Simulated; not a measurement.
# LaAs: the cost of one run

Method: DFT r²SCAN, scalar-relativistic, plane waves, PAW (the target; the first runs use scalar-relativistic PBE).

2 further runs of the same task are left out: 1 that didn't finish, 1 set aside as unsound or not needed. Runs told in other sessions of the task aren't counted.

## 1. The structure to begin with

It takes space group P-6m2 (No. 187, hexagonal). The conventional cell has a = 4.051 Å, b = 4.051 Å, c = 3.953 Å, α = 90.00°, β = 90.00°, γ = 120.00°. Around La (site symmetry -6m2) lie 6 As at 3.06 Å. As (site symmetry -6m2) has 6 La at 3.06 Å in its first shell of neighbours.

Structure file:

```cif
data_structure
_symmetry_space_group_name_H-M 'P 1'
_symmetry_Int_Tables_number 1
_cell_length_a 4.0506
_cell_length_b 4.0506
_cell_length_c 3.9531
_cell_angle_alpha 90.000
_cell_angle_beta 90.000
_cell_angle_gamma 120.000
_cell_volume 56.17
loop_
_atom_site_label
_atom_site_type_symbol
_atom_site_fract_x
_atom_site_fract_y
_atom_site_fract_z
_atom_site_occupancy
La1 La 0.00000 0.00000 0.00000 1
As1 As 0.66667 0.33333 0.50000 1
```

## 2. Relaxing cell and atoms (PBE, 6×6×6 mesh)

Contents of input.yaml:

```yaml
crystal:
  lattice:
    - [4.0505581231, 0.0, 0.0]
    - [-2.0252790616, 3.5078862341, 0.0]
    - [0.0, 0.0, 3.9531440468]
  atoms:
    - { symbol: La, position: [0.0, 0.0, 0.0] }
    - { symbol: As, position: [0.6666666667, 0.3333333333, 0.5] }
basis:
  ecutwfc: 420
  ecutrho_ratio: 4
kpoints:
  mp_grid: { grid: [6, 6, 6] }
hamiltonian:
  xc: pbe
scf:
  occupations: { method: gaussian, width: 0.05 }
output:
  forces: true
  stress: true
  eigenvalues: true
relax:
  f_tol: 0.03
  max_steps: 60
  cell: { stress_tol: 0.3 }
```

The run is started by

```console
> dft run input.yaml --threads 2 --pin off --max-ram 2662MiB --backend cpu --events-out ev --progress --plain --runs-dir out
```

Q: Estimate wall time and peak memory on 2 threads of Arm Neoverse V2, shared host.

About 6 s, with a peak of 0.37 GiB.
